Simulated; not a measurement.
# GaTeH2F: geometry optimisation

Aim: relax GaTeH2F at this level.

The runs use an electronic-structure code; RKS B3LYP-D4/def2-TZVP.

### Step 1. Starting geometry

SMILES `[F][GaH][TeH]`, 5 atoms, charge 0, spin multiplicity 1.

Atoms are counted from 1 here; the program's logs count them from 0.

Bond lengths: F1–Ga2 1.775 Å, Ga2–Te3 2.529 Å, Ga2–H4 1.570 Å, Te3–H5 1.681 Å. Angles: F1–Ga2–Te3 114.4°, F1–Ga2–H4 116.9°, Te3–Ga2–H4 128.7°, Ga2–Te3–H5 89.0°.

Coordinates:

```xyz
5
charge 0, multiplicity 1
F     0.0682   -1.0024    1.5439
Ga   -0.3457   -0.6842   -0.1521
Te    0.3684    1.5917   -0.9934
H    -1.0934   -1.8272   -0.9266
H     1.0024    1.9221    0.5282
```

### Step 2. Relaxation

input.yaml reads:

```yaml
crystal:
  periodic: [false, false, false]
  atoms:
    - { symbol: F, position_ang: [0.068236, -1.002429, 1.543936] }
    - { symbol: Ga, position_ang: [-0.345696, -0.684206, -0.152095] }
    - { symbol: Te, position_ang: [0.368392, 1.591711, -0.993435] }
    - { symbol: H, position_ang: [-1.093361, -1.827218, -0.926573] }
    - { symbol: H, position_ang: [1.002429, 1.922142, 0.528167] }
basis:
  gaussian: { orbitals: def2-TZVP }
hamiltonian:
  xc: { name: B3LYP }
  dispersion: d4
output:
  forces: true
relax:
  f_tol: 0.003
  max_steps: 120
```

On the command line:

```console
> dft run input.yaml --threads 1 --pin off --max-ram 2560MiB --backend cpu --events-out ev --progress --plain --runs-dir out
```

The program printed, shortened:

```text
Warning: RAYON_NUM_THREADS=1 ignored (pool sized by the plan → 1); use --threads N
[...]
Functional definition: B3LYP
[...]
1070 factors; their error is unknown
[...]
mean field -62427.87848190 eV, -2294.1822190741 hartree, gradient 3.2e-5 eV, S^2 0.000000; 0 other end points of the search recorded, 0 dependent functions left out
[...]
reference -62427.87870676 eV, -2294.1822273375 hartree; 33, 33 occupied and 108, 108 virtual orbitals, 1070 factors
relax step   1: F+E_penalty+E_count = -62428.05563279 eV  Δ(F+E_penalty+E_count) = +0.000e0 eV  max|allowed force component| = 3.389e-1 eV/Å  Δτ_max = 0.0000 Å  (28 SCF iters, accepted)
[...]
relax step   5: F+E_penalty+E_count = -62428.06149607 eV  Δ(F+E_penalty+E_count) = -2.168e-4 eV  max|allowed force component| = 1.058e-2 eV/Å  Δτ_max = 0.0038 Å  (33 SCF iters, accepted)
[...]
relax step   6: F+E_penalty+E_count = -62428.06150264 eV  Δ(F+E_penalty+E_count) = -6.571e-6 eV  max|allowed force component| = 2.853e-4 eV/Å  Δτ_max = 0.0011 Å  (33 SCF iters, accepted)
1070 factors; their error is unknown
[...]
mean field -62427.88393071 eV, -2294.1824193139 hartree, gradient 2.1e-5 eV, S^2 0.000000; 1 other end points of the search recorded, 0 dependent functions left out
[...]
reference -62427.88415547 eV, -2294.1824275737 hartree; 33, 33 occupied and 108, 108 virtual orbitals, 1070 factors
Total energy: -62428.06172740 eV, -2294.1889532218 hartree
Atom 0 at     0.062851    -1.008032     1.537453 Å, force    -0.000136    -0.000011     0.000000 eV/Å
Atom 1 at    -0.348061    -0.689294    -0.152385 Å, force     0.000285     0.000200     0.000015 eV/Å
Atom 2 at     0.368547     1.583884    -0.978353 Å, force    -0.000265    -0.000259     0.000020 eV/Å
Atom 3 at    -1.088382    -1.820527    -0.922762 Å, force    -0.000048    -0.000008    -0.000081 eV/Å
Atom 4 at     1.005045     1.933968     0.516047 Å, force     0.000163     0.000078     0.000045 eV/Å
Dipole moment:    -0.080483     0.111271    -0.396018 e Å
```

It took 45 s on 1 thread of Arm Neoverse V1, shared host; peak memory 0.3 GiB.

Relaxation path:

```csv
step,energy from step 1 (eV),largest force component (eV/Å)
1,0.0000,0.3389
2,-0.0026,0.2406
3,-0.0056,0.0647
4,-0.0055,0.0686
5,-0.0059,0.0106
6,-0.0059,0.0003
```

Bond lengths before and after, largest changes first:

```csv
bond,before (Å),after (Å),change (Å)
Te3–H5,1.681,1.662,-0.020
Ga2–H4,1.570,1.556,-0.014
Ga2–Te3,2.529,2.523,-0.007
F1–Ga2,1.775,1.768,-0.007
```

### Step 3. Summary of results

```
             quantity      value
        energy gained  0.0059 eV
root mean square move    0.013 Å
        dipole moment     2.01 D
```

Bond lengths: F1–Ga2 1.768 Å, Ga2–Te3 2.523 Å, Ga2–H4 1.556 Å, Te3–H5 1.662 Å. Angles: F1–Ga2–Te3 114.2°, F1–Ga2–H4 116.9°, Te3–Ga2–H4 128.9°, Ga2–Te3–H5 90.2°. No frequencies were computed here.
